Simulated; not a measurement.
**Y3Os: one candidate structure**

Aim: relax Y3Os from this start, BiF3 (D0_3) type (Fm-3m, No. 225), and see where it ends.

Method: DFT PBE, scalar-relativistic, plane waves, PAW.

## 1. The system as given

It takes space group Fm-3m (No. 225, cubic). Conventional cell: a = 7.718 Å, b = 7.718 Å, c = 7.718 Å, α = 90.00°, β = 90.00°, γ = 90.00°. Around Y (site symmetry m-3m) lie 8 Y at 3.34 Å. Y (site symmetry -43m) has 4 Y at 3.34 Å and 4 Os at 3.34 Å as nearest neighbours. Os (site symmetry m-3m) is surrounded by 8 Y at 3.34 Å.

Structure file:

```cif
data_structure
_symmetry_space_group_name_H-M 'Fm-3m'
_symmetry_Int_Tables_number 225
_cell_length_a 7.7180
_cell_length_b 7.7180
_cell_length_c 7.7180
_cell_angle_alpha 90.000
_cell_angle_beta 90.000
_cell_angle_gamma 90.000
_cell_volume 459.74
loop_
_atom_site_label
_atom_site_type_symbol
_atom_site_symmetry_multiplicity
_atom_site_Wyckoff_symbol
_atom_site_fract_x
_atom_site_fract_y
_atom_site_fract_z
_atom_site_occupancy
Y1 Y 4 b 0.50000 0.00000 0.00000 1
Y2 Y 8 c 0.25000 0.75000 0.75000 1
Os1 Os 4 a 0.00000 0.00000 0.00000 1
```

## 2. Quick check of gap, pressure and forces

Input file input.yaml:

```yaml
crystal:
  lattice:
    - [0.0, 3.8590061149, 3.8590061149]
    - [3.8590061149, 0.0, 3.8590061149]
    - [3.8590061149, 3.8590061149, 0.0]
  atoms:
    - { symbol: "Y", position: [0.5, 0.5, 0.5] }
    - { symbol: "Y", position: [0.25, 0.25, 0.25] }
    - { symbol: "Y", position: [0.75, 0.75, 0.75] }
    - { symbol: Os, position: [0.0, 0.0, 0.0] }
basis:
  ecutwfc: 420
kpoints:
  mp_grid: { grid: [4, 4, 4] }
hamiltonian:
  xc: pbe
scf:
  occupations: { method: gaussian, width: 0.1 }
  lower_state_search: "off"
output:
  forces: true
  stress: true
  eigenvalues: true
```

Launch:

```
$ dft run input.yaml --threads 1 --pin off --max-ram 2560MiB --backend cpu --events-out ev --progress --plain --runs-dir out
```

Standard output, cut to the lines that bear on the results:

```text
Warning: RAYON_NUM_THREADS=1 ignored (pool sized by the plan → 1); use --threads N
[...]
Pseudopotentials: kind: paw
Pseudopotential: Y, paw, valence charge 11, recommended cutoff 420 eV (normal), Y.paw
Pseudopotential: Os, paw, valence charge 16, recommended cutoff 420 eV (normal), Os.paw
Functional definition: PBE
[...]
Crystal: 4 atoms, lattice volume = 114.936 Å³
Basis set: ecut = 420 eV, 2229 PW (Γ), exchange–correlation on 80×80×80 points (8 copies of the dense FFT grid, shifted against one another)
Bands: 30, of which v1, the nominal top of the filled ones, is band 25 counted from 1 (24 counted from 0)
Symmetry: 48 space group operations
Space group: Fm-3m (ITA 225), of the structure as read, at distance tolerance 4.9e-5 Å
k-points: 8 of 64
[...]
SCF iter   1: F=—  HF=-22929.307209 eV  |F-HF|=—  |Δ(HF+E_count)|=         —  Δρ=5.78e-3  dr2=7.14e-2  ethr=1.77e-3  ⟨swp⟩=4.2  Hψ=837  notcnv=0
[...]
SCF iter   6: F=-22929.303482 eV  HF=-22929.303482 eV  |F-HF|=2.05e-9  |Δ(HF+E_count)|=   2.08e-7  Δρ=3.19e-6  dr2=9.99e-9  ethr=2.04e-10  ⟨swp⟩=6.5  Hψ=917  notcnv=0
[...]
SCF converged after 6 iterations
Free energy (F): -22929.303482 eV
[...]
E sigma→0 (E₀):  -22929.293016 eV
Entropy (-TS):   -0.020932 eV (-5.233 meV/atom)
Fermi energy:    10.865873 eV
[...]
--- Forces (eV/Å), atoms counted from 1 ---
  atom   1  Y      0.00000000     0.00000000    -0.00000000
  atom   2  Y      0.00000000     0.00000000    -0.00000000
  atom   3  Y      0.00000000     0.00000000     0.00000000
  atom   4  Os    -0.00000000    -0.00000000     0.00000000
[...]
--- Stress (GPa, compression-positive) ---
       -9.507012       0.000000      -0.000000
       -0.000000      -9.507012       0.000000
        0.000000      -0.000000      -9.507012
  P = ⅓ Tr σ = -9.5070 GPa (-95.070 kbar)
--- Band table (eV; the first three rows and the last of 8) ---
[...]
```

Run time: 2.5 s. Hardware: 1 thread of Arm Neoverse V1, shared host; peak memory 0.35 GiB.

From the probe: pressure -9.5 GPa, largest force 0.00 eV/Å, gap on this mesh none (metal). Stress or forces are large, so a loose relaxation on a coarse mesh comes first.

## 3. A loose first relaxation

Edit input.yaml of step 2 so:

```diff
@@ -23 +23,6 @@
   eigenvalues: true
+relax:
+  adjacent_minimum: "off"
+  f_tol: 0.04
+  max_steps: 70
+  cell: { stress_tol: 0.4 }
```

Launch:

```
$ dft run input.yaml --threads 1 --pin off --max-ram 2560MiB --backend cpu --events-out ev --progress --plain --runs-dir out
```

Standard output:

```text
Warning: RAYON_NUM_THREADS=1 ignored (pool sized by the plan → 1); use --threads N
Engine: dft, aarch64-unknown-linux-gnu
[... 4 set-up lines as earlier in the session ...]
  parameter kappa = 0.804
  parameter beta = 0.06672455060314922
  exchange = pbe_x(kappa = kappa, mu = beta*pi^2/3)
  correlation = pbe_c(beta = beta)
Crystal: 4 atoms, lattice volume = 114.936 Å³
Basis set: ecut = 420 eV, 2229 PW (Γ), exchange–correlation on 80×80×80 points (8 copies of the dense FFT grid, shifted against one another)
Bands: 30, of which v1, the nominal top of the filled ones, is band 25 counted from 1 (24 counted from 0)
[... 2 set-up lines as earlier in the session ...]
k-points: 8 of 64
Non-local potential: Y, projectors of the file, l = 0: 3, l = 1: 2, l = 2: 2, l = 3: 1
Non-local potential: Os, projectors of the file, l = 0: 3, l = 1: 2, l = 2: 2, l = 3: 1
PAW form: soft (Blöchl's): semilocal exchange-correlation on the pseudo side does not see the compensation charge
PAW one-centre angular grid: Y, 590 points (default); XC on 64 Gauss nodes
PAW one-centre angular grid: Os, 590 points (default); XC on 64 Gauss nodes
Initial density: superposition of atomic densities (neutral atoms: chi_scale 0, normalization atom), corrected by the library's trained network
Initial wavefunctions: pseudopotential atomic-orbital guess
Functional: x = pbe(κ = 0.804, μ = 0.2195149727645171), c = pbe(β = 0.06672455060314922)
SCF iter   1: F=—  HF=-22929.307209 eV  |F-HF|=—  |Δ(HF+E_count)|=         —  Δρ=5.78e-3  dr2=7.14e-2  ethr=1.77e-3  ⟨swp⟩=4.2  Hψ=837  notcnv=0
preconditioner: auto → Kerker (q_TF=auto, 2.367 Å⁻¹)  [metal: Δε(μ)=0.077 eV  Ē_g=2.514 eV  σ=0.100 eV  W_gap=0.41  n_scr=26 (ndim 8)  ℏωp=14.3 eV  f_vac=0.000  D(μ)=4.43/eV (n_scr^D=26)]
SCF iter   2: F=—  HF=-22929.305101 eV  |F-HF|=—  |Δ(HF+E_count)|=   2.11e-3  Δρ=3.43e-3  dr2=2.06e-2  ethr=1.46e-4  ⟨swp⟩=1.0  Hψ=304  notcnv=0
SCF iter   3: F=—  HF=-22929.303440 eV  |F-HF|=—  |Δ(HF+E_count)|=   1.66e-3  Δρ=5.27e-4  dr2=3.35e-4  ethr=4.20e-5  ⟨swp⟩=2.0  Hψ=300  notcnv=0
SCF iter   4: F=—  HF=-22929.303476 eV  |F-HF|=—  |Δ(HF+E_count)|=   3.59e-5  Δρ=1.29e-4  dr2=1.75e-5  ethr=6.84e-7  ⟨swp⟩=2.2  Hψ=335  notcnv=0
SCF iter   5: F=—  HF=-22929.303481 eV  |F-HF|=—  |Δ(HF+E_count)|=   5.32e-6  Δρ=2.20e-5  dr2=4.77e-7  ethr=3.57e-8  ⟨swp⟩=2.6  Hψ=374  notcnv=0
SCF iter   6: F=-22929.303482 eV  HF=-22929.303482 eV  |F-HF|=2.04e-9  |Δ(HF+E_count)|=   2.08e-7  Δρ=3.19e-6  dr2=1.00e-8  ethr=2.04e-10  ⟨swp⟩=6.5  Hψ=929  notcnv=0
SCF 1 converged in 6 iterations: F = -22929.303482 eV  dr2 = 1.00e-8
relax step   1: F+E_penalty+E_count = -22929.30348161 eV  Δ(F+E_penalty+E_count) = +0.000e0 eV  max|allowed force component| = 1.156e-17 eV/Å  Δτ_max = 0.0000 Å  P = -9.507 GPa  Ω = 114.936 Å³  (6 SCF iters, dr2 threshold 1.00e-7 eV, accepted)
Crystal: 4 atoms, lattice volume = 98.933 Å³
Basis set: ecut = 420 eV, 1917 PW (Γ), exchange–correlation on 80×80×80 points (8 copies of the dense FFT grid, shifted against one another)
Initial density: handed on by an earlier stage of this run
Initial wavefunctions: those handed on with the density
SCF iter   1: F=—  HF=-22930.053269 eV  |F-HF|=—  |Δ(HF+E_count)|=         —  Δρ=2.53e-2  dr2=1.71e0  ethr=3.10e-3  ⟨swp⟩=7.0  Hψ=1075  notcnv=0
preconditioner: auto → Resta (q_TF=auto, 2.427 Å⁻¹)  ε∞=32.4  [insulator: Δε(μ)=0.170 eV  Ē_g=2.747 eV  σ=0.100 eV  W_gap=0.71  n_scr=26 (ndim 8)  ℏωp=15.4 eV  f_vac=0.000  D(μ)=5.69/eV (n_scr^D=58)  ε∞_Penn≈32.4]
SCF iter   2: F=—  HF=-22929.930027 eV  |F-HF|=—  |Δ(HF+E_count)|=   1.23e-1  Δρ=9.85e-3  dr2=2.50e-1  ethr=3.10e-3  ⟨swp⟩=1.0  Hψ=304  notcnv=0
SCF iter   3: F=—  HF=-22929.910259 eV  |F-HF|=—  |Δ(HF+E_count)|=   1.98e-2  Δρ=1.58e-3  dr2=2.51e-3  ethr=5.11e-4  ⟨swp⟩=2.0  Hψ=270  notcnv=0  defer=4
SCF iter   4: F=—  HF=-22929.910742 eV  |F-HF|=—  |Δ(HF+E_count)|=   4.83e-4  Δρ=3.26e-4  dr2=2.49e-4  ethr=5.11e-6  ⟨swp⟩=2.5  Hψ=373  notcnv=0  defer=4
SCF iter   5: F=—  HF=-22929.910725 eV  |F-HF|=—  |Δ(HF+E_count)|=   1.71e-5  Δρ=6.87e-5  dr2=8.87e-6  ethr=5.07e-7  ⟨swp⟩=1.6  Hψ=261  notcnv=0  defer=4
SCF iter   6: F=-22929.910724 eV  HF=-22929.910725 eV  |F-HF|=3.02e-7  |Δ(HF+E_count)|=   3.19e-7  Δρ=1.12e-5  dr2=3.85e-7  ethr=8.16e-10  ⟨swp⟩=6.0  Hψ=1091  notcnv=0
SCF 2 converged in 6 iterations: F = -22929.910724 eV  dr2 = 3.85e-7
relax step   2: F+E_penalty+E_count = -22929.91072441 eV  Δ(F+E_penalty+E_count) = -6.072e-1 eV  max|allowed force component| = 7.633e-17 eV/Å  Δτ_max = 0.0000 Å  P = -1.600 GPa  Ω = 98.933 Å³  energy of the carried Pulay correction = +1.012e-3 eV  (6 SCF iters, dr2 threshold 4.00e-7 eV, accepted)
Crystal: 4 atoms, lattice volume = 96.225 Å³
Basis set: ecut = 420 eV, 1893 PW (Γ), exchange–correlation on 80×80×80 points (8 copies of the dense FFT grid, shifted against one another)
iter 1 solved again at ethr=1.23e-4 eV; its pass at ethr=3.10e-3 eV (dr2=6.02e-2 eV) is discarded
SCF iter   1: F=—  HF=-22929.926285 eV  |F-HF|=—  |Δ(HF+E_count)|=         —  Δρ=4.75e-3  dr2=5.86e-2  ethr=1.23e-4  ⟨swp⟩=1.0  Hψ=1135  notcnv=0
preconditioner: auto → none  [insulator: Δε(μ)=0.215 eV  Ē_g=2.892 eV  σ=0.100 eV  W_gap=0.82  n_scr=14 (ndim 8)  ℏωp=15.6 eV  f_vac=0.000  D(μ)=4.99/eV (n_scr^D=58)  ε∞_Penn≈30.1]
SCF iter   2: F=—  HF=-22929.921110 eV  |F-HF|=—  |Δ(HF+E_count)|=   5.17e-3  Δρ=1.08e-3  dr2=2.21e-3  ethr=1.20e-4  ⟨swp⟩=1.8  Hψ=255  notcnv=0
SCF iter   3: F=—  HF=-22929.921013 eV  |F-HF|=—  |Δ(HF+E_count)|=   9.76e-5  Δρ=2.94e-4  dr2=5.17e-5  ethr=4.52e-6  ⟨swp⟩=2.0  Hψ=269  notcnv=0
SCF iter   4: F=—  HF=-22929.921043 eV  |F-HF|=—  |Δ(HF+E_count)|=   3.07e-5  Δρ=3.95e-5  dr2=2.27e-6  ethr=1.05e-7  ⟨swp⟩=2.5  Hψ=376  notcnv=0
iter 5 did not close the SCF: its close was put off for the readings that it lacked (scf_convergence_deferred on its scf_iter line)
SCF iter   5: F=-22929.921043 eV  HF=-22929.921043 eV  |F-HF|=1.82e-7  |Δ(HF+E_count)|=   6.41e-8  Δρ=1.04e-5  dr2=2.18e-7  ethr=4.63e-9  ⟨swp⟩=2.5  Hψ=384  notcnv=0
SCF iter   6: F=-22929.921043 eV  HF=-22929.921043 eV  |F-HF|=1.71e-9  |Δ(HF+E_count)|=   5.41e-8  Δρ=3.21e-6  dr2=2.90e-9  ethr=4.46e-10  ⟨swp⟩=2.1  Hψ=818  notcnv=0
SCF 3 converged in 6 iterations: F = -22929.921043 eV  dr2 = 2.90e-9
relax step   3: F+E_penalty+E_count = -22929.92104323 eV  Δ(F+E_penalty+E_count) = -1.032e-2 eV  max|allowed force component| = 7.170e-17 eV/Å  Δτ_max = 0.0000 Å  P = +0.444 GPa  Ω = 96.225 Å³  energy of the carried Pulay correction = +1.199e-3 eV  (6 SCF iters, dr2 threshold 4.00e-7 eV, accepted)
Crystal: 4 atoms, lattice volume = 96.800 Å³
iter 1 solved again at ethr=5.09e-6 eV; its pass at ethr=3.10e-3 eV (dr2=2.49e-3 eV) is discarded
SCF iter   1: F=—  HF=-22929.922024 eV  |F-HF|=—  |Δ(HF+E_count)|=         —  Δρ=1.02e-3  dr2=2.75e-3  ethr=5.09e-6  ⟨swp⟩=1.0  Hψ=904  notcnv=0
preconditioner: auto → none  [insulator: Δε(μ)=0.188 eV  Ē_g=2.902 eV  σ=0.100 eV  W_gap=0.77  n_scr=14 (ndim 8)  ℏωp=15.6 eV  f_vac=0.000  D(μ)=4.68/eV (n_scr^D=50)  ε∞_Penn≈29.7]
SCF iter   2: F=—  HF=-22929.921775 eV  |F-HF|=—  |Δ(HF+E_count)|=   2.49e-4  Δρ=2.22e-4  dr2=8.97e-5  ethr=5.09e-6  ⟨swp⟩=1.8  Hψ=256  notcnv=0
SCF iter   3: F=—  HF=-22929.921774 eV  |F-HF|=—  |Δ(HF+E_count)|=   6.96e-7  Δρ=6.27e-5  dr2=2.39e-6  ethr=1.83e-7  ⟨swp⟩=2.0  Hψ=265  notcnv=0
iter 4 did not close the SCF: its close was put off for the readings that it lacked (scf_convergence_deferred on its scf_iter line)
SCF iter   4: F=-22929.921775 eV  HF=-22929.921775 eV  |F-HF|=1.60e-7  |Δ(HF+E_count)|=   1.18e-6  Δρ=1.10e-5  dr2=2.20e-7  ethr=4.89e-9  ⟨swp⟩=2.2  Hψ=361  notcnv=0
iter 5 did not close the SCF: its close was put off for the readings that it lacked (scf_convergence_deferred on its scf_iter line)
SCF iter   5: F=-22929.921775 eV  HF=-22929.921775 eV  |F-HF|=2.59e-9  |Δ(HF+E_count)|=   3.90e-8  Δρ=2.14e-6  dr2=4.60e-9  ethr=4.49e-10  ⟨swp⟩=2.5  Hψ=375  notcnv=0
SCF iter   6: F=-22929.921775 eV  HF=-22929.921775 eV  |F-HF|=6.91e-11  |Δ(HF+E_count)|=  4.33e-10  Δρ=6.49e-7  dr2=1.28e-10  ethr=9.39e-12  ⟨swp⟩=1.0  Hψ=593  notcnv=0
SCF 4 converged in 6 iterations: F = -22929.921775 eV  dr2 = 1.28e-10
relax step   4: F+E_penalty+E_count = -22929.92177526 eV  Δ(F+E_penalty+E_count) = -7.320e-4 eV  max|allowed force component| = 8.442e-17 eV/Å  Δτ_max = 0.0000 Å  P = -0.012 GPa  Ω = 96.800 Å³  energy of the carried Pulay correction = +1.159e-3 eV  (6 SCF iters, dr2 threshold 4.00e-7 eV, accepted)
Basis set: ecut = 420 eV, 1917 PW (Γ), exchange–correlation on 72×72×72 points (8 copies of the dense FFT grid, shifted against one another)
Initial wavefunctions: pseudopotential atomic-orbital guess (no wavefunctions were taken with the density)
iter 1 solved again at ethr=1.11e-7 eV; its pass at ethr=3.10e-3 eV (dr2=5.43e-5 eV) is discarded
SCF iter   1: F=—  HF=-22929.920045 eV  |F-HF|=—  |Δ(HF+E_count)|=         —  Δρ=2.04e-4  dr2=5.56e-6  ethr=1.11e-7  ⟨swp⟩=3.1  Hψ=1443  notcnv=0
preconditioner: auto → none  [insulator: Δε(μ)=0.193 eV  Ē_g=2.898 eV  σ=0.100 eV  W_gap=0.77  n_scr=14 (ndim 8)  ℏωp=15.6 eV  f_vac=0.000  D(μ)=4.72/eV (n_scr^D=50)  ε∞_Penn≈29.8]
SCF iter   2: F=—  HF=-22929.920057 eV  |F-HF|=—  |Δ(HF+E_count)|=   1.13e-5  Δρ=9.82e-5  dr2=1.16e-6  ethr=1.13e-8  ⟨swp⟩=2.0  Hψ=285  notcnv=0
SCF iter   3: F=—  HF=-22929.920054 eV  |F-HF|=—  |Δ(HF+E_count)|=   2.36e-6  Δρ=9.15e-6  dr2=7.38e-8  ethr=2.36e-9  ⟨swp⟩=2.0  Hψ=424  notcnv=0
SCF iter   4: F=—  HF=-22929.920054 eV  |F-HF|=—  |Δ(HF+E_count)|=  9.64e-10  Δρ=2.79e-6  dr2=3.40e-9  ethr=1.51e-10  ⟨swp⟩=2.6  Hψ=385  notcnv=0
iter 5 did not close the SCF: its close was put off for the readings that it lacked (scf_convergence_deferred on its scf_iter line)
SCF iter   5: F=-22929.920054 eV  HF=-22929.920054 eV  |F-HF|=6.55e-11  |Δ(HF+E_count)|=   1.52e-9  Δρ=2.76e-7  dr2=7.11e-11  ethr=6.93e-12  ⟨swp⟩=2.0  Hψ=307  notcnv=0
SCF iter   6: F=-22929.920054 eV  HF=-22929.920054 eV  |F-HF|=1.46e-11  |Δ(HF+E_count)|=  1.82e-11  Δρ=7.53e-8  dr2=1.07e-11  ethr=1.00e-12  ⟨swp⟩=2.0  Hψ=709  notcnv=0
SCF 5 converged in 6 iterations: F = -22929.920054 eV  dr2 = 1.07e-11
relax step   5: F+E_penalty+E_count = -22929.92005436 eV  Δ(F+E_penalty+E_count) = +1.721e-3 eV  max|allowed force component| = 6.245e-17 eV/Å  Δτ_max = 0.0000 Å  P = -0.006 GPa  Ω = 96.800 Å³  stress off target by 5.60e-3 GPa  SCF on the basis re-selected at this cell (its energy is not comparable with the rows above)  (6 SCF iters)
basis re-selected at this cell: Δ(F+E_penalty+E_count) = +1.721e-3 eV, ΔP = +0.006 GPa vs the last step (what re-selecting the basis moved, of the pressure what is left beyond the Pulay correction that the steps carried, after the strain that the cell walked since its last selection, with what the two solves' SCF thresholds leave and, on support functions, any second-order correction that the steps lacked; it is no measure of the basis error at this ecutwfc). The dense FFT grid was sized anew with the basis: this SCF ran on 36×36×36 points, the steps before it on 40×40×40, so part of this shift can come from that change (see relax.cell in the input reference). This SCF's stress stands 5.60e-3 GPa from its target on what of the cell is left free (relax.cell.stress_tol is 4.00e-1 GPa) and its largest allowed force component is 6.25e-17 eV/Å (relax.f_tol is 4.00e-2 eV/Å): within both
SCF converged after 6 iterations
Free energy (F): -22929.920054 eV
Harris-Foulkes:  -22929.920054 eV  (|F-HF|=1.46e-11)
Internal energy: -22929.896471 eV  (E = F + TS)
E sigma→0 (E₀):  -22929.908263 eV
Entropy (-TS):   -0.023584 eV (-5.896 meV/atom)
Fermi energy:    13.365112 eV
--- Per-component energies (eV) ---
  E_band       = -473.629625
  E_kinetic    = 1480.988641
  E_local      = -2948.743812  (includes V_loc(G=0)·N_el)
  E_nonlocal   = 148.597393
  E_hartree    = 1048.619034
  E_xc         = -787.650416
  E_vxc        = -882.466812  (∫ρ·V_xc dr)
  E_paw        = -17487.746047  (= ΣΔE_a)
  E_vpaw       = -369.243079  (= ΣTr[D̂ρ^β])
  E_aug_tail   = -0.000058  (compensation charges beyond the density's cutoff)
  E_ewald      = -4383.961205
  E_smearing   = -0.023584  (= −TS)
  E_closure    = 0.000000  (closes the sum)
  Σ components = -22929.920054   (vs F -22929.920054, Δ=0.00e0)
--- Forces (eV/Å), atoms counted from 1 ---
  atom   1  Y      0.00000000    -0.00000000     0.00000000
  atom   2  Y      0.00000000     0.00000000     0.00000000
  atom   3  Y     -0.00000000    -0.00000000    -0.00000000
  atom   4  Os    -0.00000000    -0.00000000     0.00000000
  max |Σ_I F_I| component: 9.25e-18 eV/Å
--- Stress (GPa, compression-positive) ---
       -0.005602      -0.000000      -0.000000
       -0.000000      -0.005602      -0.000000
        0.000000      -0.000000      -0.005602
  P = ⅓ Tr σ = -0.0056 GPa (-0.056 kbar)
--- Band table (eV; the first three rows and the last of 8) ---
  k-point 0: bands = ["-71.8516", "-31.2364", "-31.2364", "-31.2364", "-29.5643", "-28.7931", "-28.7626", "-9.7304", "-9.7304", "-9.7304", "-8.9915", "-8.9915", "-8.9915", "-8.6454", "-8.6454", "-8.6454", "7.6243", "10.5789", "10.5789", "11.9666", "11.9666", "11.9666", "12.9505", "12.9505", "12.9505", "14.3844", "14.3844", "14.3844", "15.0251", "15.0251"]
  k-point 1: bands = ["-71.8516", "-31.2375", "-31.2365", "-31.2365", "-29.5551", "-28.7940", "-28.7706", "-9.7647", "-9.7647", "-9.7492", "-8.9358", "-8.9358", "-8.8651", "-8.7610", "-8.6649", "-8.6649", "8.3597", "11.0241", "11.0241", "11.5635", "11.9330", "11.9330", "12.1682", "12.8228", "12.8228", "13.9808", "13.9808", "14.5008", "15.3856", "15.3856"]
  k-point 2: bands = ["-71.8516", "-31.2385", "-31.2365", "-31.2365", "-29.5458", "-28.7916", "-28.7821", "-9.7956", "-9.7956", "-9.7459", "-8.8791", "-8.8769", "-8.8769", "-8.7570", "-8.6909", "-8.6909", "9.7025", "10.7075", "11.7318", "11.7404", "11.7404", "11.9874", "11.9874", "12.4534", "12.4534", "13.2326", "13.4658", "13.4658", "15.8965", "15.8965"]
  k-point 7: bands = ["-71.8516", "-31.2378", "-31.2378", "-31.2367", "-29.5401", "-28.7897", "-28.7897", "-9.8845", "-9.7537", "-9.7537", "-9.0253", "-8.7543", "-8.7368", "-8.7368", "-8.7265", "-8.7249", "9.8702", "10.8541", "10.8909", "10.8909", "12.0823", "12.0893", "12.7267", "12.7267", "13.2170", "13.8342", "13.8846", "13.8846", "14.7402", "15.7922"]
--- Relaxed structure (4 steps of the walk, 4 accepted, 1 SCFs on fresh bases) ---
  F+E_penalty+E_count = -22929.92005436 eV   max|allowed force component| = 6.245e-17 eV/Å   (the final SCF, on the basis selected at the relaxed cell)
  cell:  # Å, volume = 96.8002 Å³
    - [-7.006136545231438e-35, 3.6443109581413062, 3.6443109581413062]
    - [3.6443109581413062, 2.0063027379526388e-33, 3.6443109581413062]
    - [3.6443109581413062, 3.6443109581413062, 6.2418307402970984e-34]
  atoms:
    - { symbol: Y, position: [0.49999999999999994, 0.49999999999999994, 0.49999999999999994] }
    - { symbol: Y, position: [0.24999999999999997, 0.24999999999999997, 0.24999999999999997] }
    - { symbol: Y, position: [0.75, 0.75, 0.75] }
    - { symbol: Os, position: [-2.0422722389071103e-34, 2.1329243675611683e-34, 2.5912212402011303e-35] }
```

Run time: 11 s. Hardware: 1 thread of Arm Neoverse V1, shared host; peak memory 0.37 GiB.

The steps of the relaxation:

```csv
step,E - E(step 1) (eV/cell),largest force component (eV/Å),pressure (GPa),volume (Å³)
1,0.0000,0.0000,-9.51,114.94
2,-0.6072,0.0000,-1.60,98.93
3,-0.6176,0.0000,0.44,96.22
4,-0.6183,0.0000,-0.01,96.80
5,-0.6166,0.0000,-0.01,96.80
```

Step 1 is the start. Step 5 repeats the geometry before it on a plane-wave basis chosen anew for that cell, so its energy need not be comparable with the rows above.

Lengths and angles in the start's conventional setting:

|  | before | after | change |
| --- | --- | --- | --- |
| a (Å) | 7.718 | 7.289 | -5.6 % |
| b (Å) | 7.718 | 7.289 | -5.6 % |
| c (Å) | 7.718 | 7.289 | -5.6 % |
| volume (Å³/atom) | 28.73 | 24.20 | -15.8 % |
| shortest distance (Å) | 3.342 | 3.156 | -5.6 % |
| space group (0.01 Å) | Fm-3m | Fm-3m | same |

Forces and stress were held to the start's 48 operations: a distortion of lower symmetry was not tested.

[end of part 1 of 2]
